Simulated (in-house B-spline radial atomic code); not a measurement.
# Cf³⁺ in a hard spherical wall, part 2 of 2

Wanted: the cost of confining Cf³⁺, radius by radius. More than one configuration is followed.

Calculated with an in-house B-spline radial atomic code; scalar-relativistic (X2C) Hartree-Fock, spin-polarised. Wanted: the cost of confining Cf³⁺, radius by radius. More than one configuration is followed.

## 7. Wall at 1.89 bohr, configuration [Xe] 4f14 5d10 5f10 6s2 6p5

Settings of the run:

```ini
Z = 98
electrons = 95.0
configuration = [Xe] 4f14 5d10 5f10 6s2 6p5
hamiltonian = x2c
method = hf
spin_polarised = True
nucleus = fermi
rms_radius = 5.843482606682491
mass_number = 251
atomic_mass = 251.079587171
speed_of_light = 137.035999084
wall_radius = 1.89
```

Results of the run:

```text
{
  "status": "converged",
  "iterations": 9,
  "energy [hartree]": {"total": -32930.8976402, "kinetic": 41940.7876936, "nuclear": -86664.6145507, "coulomb": 12334.2545876, "exact_exchange": -541.325370699},
  "orbitals [hartree, bohr; first row names the columns]": [
    ["name", "occ", "eps", "<r>"],
    ["1s up", 1.0, -4989.4746, 0.01141],
    ["1s down", 1.0, -4989.4664, 0.01141],
    ["2s up", 1.0, -961.6874, 0.050854],
    ["2s down", 1.0, -961.68264, 0.050854],
    ["2p up", 3.0, -787.9571, 0.048403],
    ["2p down", 3.0, -787.94799, 0.048403],
    ["3s up", 1.0, -250.08111, 0.13342],
    ["3s down", 1.0, -250.03142, 0.13341],
    ["3p up", 3.0, -201.86363, 0.13855],
    ["3p down", 3.0, -201.80368, 0.13854],
    ["3d up", 5.0, -160.36722, 0.12784],
    ["3d down", 5.0, -160.30798, 0.12782],
    ["4s up", 1.0, -66.925653, 0.28869],
    ["4s down", 1.0, -66.885866, 0.28874],
    ["4p up", 3.0, -50.93376, 0.31154],
    ["4p down", 3.0, -50.895614, 0.31158],
    ["4d up", 5.0, -35.028862, 0.32431],
    ["4d down", 5.0, -34.993747, 0.32419],
    ["5s up", 1.0, -15.255013, 0.59947],
    ["5s down", 1.0, -15.06435, 0.5976],
    ["5p up", 3.0, -10.171873, 0.67703],
    ["5p down", 3.0, -9.9200242, 0.67582],
    ["4f up", 7.0, -19.198271, 0.31596],
    ["4f down", 7.0, -19.124156, 0.31635],
    ["5d up", 5.0, -4.7972825, 0.79319],
    ["5d down", 5.0, -4.4433327, 0.78766],
    ["5f up", 7.0, 0.25251828, 0.95864],
    ["5f down", 3.0, 0.4567303, 0.95744],
    ["6s up", 1.0, -1.8598769, 1.1224],
    ["6s down", 1.0, -1.5251904, 1.1244],
    ["6p up", 3.0, 0.16493649, 1.1676],
    ["6p down", 2.0, 0.38427987, 1.1708]
  ],
  "sum_r [bohr^k]": {"-1": 938.5402, "1": 43.74076, "2": 35.43621},
  "energy_minus_base [hartree]": 14.4538231
}
```

Wall time 0.43 s (1 thread, shared host).

## 8. Wall at 9.12 bohr, configuration [Xe] 4f14 5d9 5f10 6s2 6p6

Settings of the run:

```ini
Z = 98
electrons = 95.0
configuration = [Xe] 4f14 5d9 5f10 6s2 6p6
hamiltonian = x2c
method = hf
spin_polarised = True
nucleus = fermi
rms_radius = 5.843482606682491
mass_number = 251
atomic_mass = 251.079587171
speed_of_light = 137.035999084
wall_radius = 9.12
```

Results of the run:

```text
{
  "status": "converged",
  "iterations": 12,
  "energy [hartree]": {"total": -32940.5892622, "kinetic": 41867.6177745, "nuclear": -86392.2923528, "coulomb": 12120.4334736, "exact_exchange": -536.348157447},
  "orbitals [hartree, bohr; first row names the columns]": [
    ["name", "occ", "eps", "<r>"],
    ["1s up", 1.0, -4992.2208, 0.011409],
    ["1s down", 1.0, -4992.2203, 0.011409],
    ["2s up", 1.0, -964.3827, 0.050853],
    ["2s down", 1.0, -964.36336, 0.050853],
    ["2p up", 3.0, -790.65376, 0.048401],
    ["2p down", 3.0, -790.63243, 0.0484],
    ["3s up", 1.0, -252.69035, 0.13341],
    ["3s down", 1.0, -252.64072, 0.1334],
    ["3p up", 3.0, -204.4681, 0.13853],
    ["3p down", 3.0, -204.40984, 0.13851],
    ["3d up", 5.0, -162.98984, 0.12781],
    ["3d down", 5.0, -162.91777, 0.1278],
    ["4s up", 1.0, -69.409995, 0.2885],
    ["4s down", 1.0, -69.362308, 0.28855],
    ["4p up", 3.0, -53.400427, 0.31123],
    ["4p down", 3.0, -53.356897, 0.31123],
    ["4d up", 5.0, -37.498355, 0.32366],
    ["4d down", 5.0, -37.440023, 0.32392],
    ["5s up", 1.0, -17.428171, 0.59462],
    ["5s down", 1.0, -17.165629, 0.59185],
    ["5p up", 3.0, -12.24536, 0.66659],
    ["5p down", 3.0, -11.888227, 0.6634],
    ["4f up", 7.0, -21.669906, 0.31493],
    ["4f down", 7.0, -21.586238, 0.31516],
    ["5d up", 5.0, -6.7212489, 0.77519],
    ["5d down", 4.0, -6.3411432, 0.77222],
    ["5f up", 7.0, -1.6195247, 1.0767],
    ["5f down", 3.0, -1.3851028, 1.1276],
    ["6s up", 1.0, -3.6230166, 1.2972],
    ["6s down", 1.0, -3.4520178, 1.3189],
    ["6p up", 3.0, -2.2040628, 1.567],
    ["6p down", 3.0, -2.0938511, 1.6054]
  ],
  "sum_r [bohr^k]": {"-1": 935.7564, "1": 48.07794, "2": 49.00125},
  "energy_minus_base [hartree]": 4.76220117
}
```

It took 0.62 s on 1 thread, shared host.

## 9. Wall at 3.48 bohr, configuration [Xe] 4f14 5d9 5f10 6s2 6p6

Changes to the settings of step 8:

```diff
@@ -11,2 +11,2 @@
 speed_of_light = 137.035999084
-wall_radius = 9.12
+wall_radius = 3.48
```

Results of the run:

```text
{
  "status": "converged",
  "iterations": 10,
  "energy [hartree]": {"total": -32940.4531282, "kinetic": 41868.9076477, "nuclear": -86400.4557156, "coulomb": 12127.5807598, "exact_exchange": -536.485819967},
  "orbitals [hartree, bohr; first row names the columns]": [
    ["name", "occ", "eps", "<r>"],
    ["1s up", 1.0, -4992.1376, 0.011409],
    ["1s down", 1.0, -4992.1372, 0.011409],
    ["2s up", 1.0, -964.3009, 0.050853],
    ["2s down", 1.0, -964.28166, 0.050853],
    ["2p up", 3.0, -790.57197, 0.048401],
    ["2p down", 3.0, -790.55077, 0.0484],
    ["3s up", 1.0, -252.60935, 0.13341],
    ["3s down", 1.0, -252.56008, 0.1334],
    ["3p up", 3.0, -204.38722, 0.13853],
    ["3p down", 3.0, -204.32937, 0.13851],
    ["3d up", 5.0, -162.90875, 0.12781],
    ["3d down", 5.0, -162.8371, 0.1278],
    ["4s up", 1.0, -69.330434, 0.2885],
    ["4s down", 1.0, -69.283086, 0.28855],
    ["4p up", 3.0, -53.321177, 0.31123],
    ["4p down", 3.0, -53.277973, 0.31124],
    ["4d up", 5.0, -37.41898, 0.32367],
    ["4d down", 5.0, -37.360946, 0.32393],
    ["5s up", 1.0, -17.351842, 0.59468],
    ["5s down", 1.0, -17.090577, 0.5919],
    ["5p up", 3.0, -12.170279, 0.66672],
    ["5p down", 3.0, -11.814528, 0.66352],
    ["4f up", 7.0, -21.590422, 0.31494],
    ["4f down", 7.0, -21.507215, 0.31517],
    ["5d up", 5.0, -6.6484967, 0.77579],
    ["5d down", 4.0, -6.2697464, 0.77283],
    ["5f up", 7.0, -1.5538469, 1.0699],
    ["5f down", 3.0, -1.3217315, 1.1091],
    ["6s up", 1.0, -3.5702512, 1.2968],
    ["6s down", 1.0, -3.4015729, 1.3172],
    ["6p up", 3.0, -2.1485619, 1.5384],
    ["6p down", 3.0, -2.0374087, 1.5674]
  ],
  "sum_r [bohr^k]": {"-1": 935.8395, "1": 47.77924, "2": 47.64767},
  "energy_minus_base [hartree]": 4.89833517
}
```

It took 0.5 s on 1 thread, shared host.

## 10. Wall at 1.89 bohr, configuration [Xe] 4f14 5d9 5f10 6s2 6p6

Changes to the settings of step 9:

```diff
@@ -11,2 +11,2 @@
 speed_of_light = 137.035999084
-wall_radius = 3.48
+wall_radius = 1.89
```

Results of the run:

```text
{
  "status": "converged",
  "iterations": 9,
  "energy [hartree]": {"total": -32926.263669, "kinetic": 41942.813155, "nuclear": -86643.0447383, "coulomb": 12314.5317289, "exact_exchange": -540.563814641},
  "orbitals [hartree, bohr; first row names the columns]": [
    ["name", "occ", "eps", "<r>"],
    ["1s up", 1.0, -4989.7037, 0.01141],
    ["1s down", 1.0, -4989.704, 0.01141],
    ["2s up", 1.0, -961.95178, 0.050854],
    ["2s down", 1.0, -961.93367, 0.050854],
    ["2p up", 3.0, -788.21998, 0.048403],
    ["2p down", 3.0, -788.20002, 0.048402],
    ["3s up", 1.0, -250.32994, 0.13342],
    ["3s down", 1.0, -250.27784, 0.13341],
    ["3p up", 3.0, -202.1124, 0.13854],
    ["3p down", 3.0, -202.05104, 0.13853],
    ["3d up", 5.0, -160.62196, 0.12784],
    ["3d down", 5.0, -160.54654, 0.12782],
    ["4s up", 1.0, -67.167686, 0.28866],
    ["4s down", 1.0, -67.119354, 0.28872],
    ["4p up", 3.0, -51.173825, 0.31151],
    ["4p down", 3.0, -51.129878, 0.31152],
    ["4d up", 5.0, -35.26978, 0.32427],
    ["4d down", 5.0, -35.210784, 0.32451],
    ["5s up", 1.0, -15.485817, 0.59859],
    ["5s down", 1.0, -15.212763, 0.59539],
    ["5p up", 3.0, -10.387395, 0.67487],
    ["5p down", 3.0, -10.011632, 0.67123],
    ["4f up", 7.0, -19.439136, 0.31588],
    ["4f down", 7.0, -19.350126, 0.31618],
    ["5d up", 5.0, -4.9816845, 0.78782],
    ["5d down", 4.0, -4.5715953, 0.78543],
    ["5f up", 7.0, 0.12115491, 0.94917],
    ["5f down", 3.0, 0.38123755, 0.9553],
    ["6s up", 1.0, -1.930828, 1.1185],
    ["6s down", 1.0, -1.7387285, 1.1249],
    ["6p up", 3.0, 0.10525074, 1.1654],
    ["6p down", 3.0, 0.25875938, 1.1718]
  ],
  "sum_r [bohr^k]": {"-1": 938.3205, "1": 43.98409, "2": 35.96647},
  "energy_minus_base [hartree]": 19.0877943
}
```

Wall time 0.43 s (1 thread, shared host).

## 11. Results against the radius

This closing draws on all 2 parts.

| configuration | radius (bohr) | energy above the free system (eV) | highest level (eV) |
| --- | --- | --- | --- |
| [Rn] 5f9 | 9.12 | below noise | -37.323 (5f down) |
| [Rn] 5f9 | 3.48 | 3.804 | -35.549 (5f down) |
| [Rn] 5f9 | 1.89 | 388.03 | 10.608 (5f down) |
| [Xe] 4f14 5d10 5f10 6s2 6p5 | 9.12 | 22.722 | -35.620 (5f down) |
| [Xe] 4f14 5d10 5f10 6s2 6p5 | 3.48 | 26.702 | -33.682 (5f down) |
| [Xe] 4f14 5d10 5f10 6s2 6p5 | 1.89 | 393.31 | 12.428 (5f down) |
| [Xe] 4f14 5d9 5f10 6s2 6p6 | 9.12 | 129.59 | -37.691 (5f down) |
| [Xe] 4f14 5d9 5f10 6s2 6p6 | 3.48 | 133.29 | -35.966 (5f down) |
| [Xe] 4f14 5d9 5f10 6s2 6p6 | 1.89 | 519.41 | 10.374 (5f down) |

**Reading.** For [Rn] 5f9 the energy above the free reference is below noise at 9.12 bohr and 388.03 eV at 1.89 bohr. Its highest level passes zero between 3.48 and 1.89 bohr; in smaller spheres the level is positive, pushed up by confinement, and the wall keeps the electron in. Of [Rn] 5f9 and [Xe] 4f14 5d10 5f10 6s2 6p5, the first stays lower at every radius that both share. At 1.89 bohr the lowest of all 3 is [Rn] 5f9. A hard wall is a crude model of an atom's surroundings.
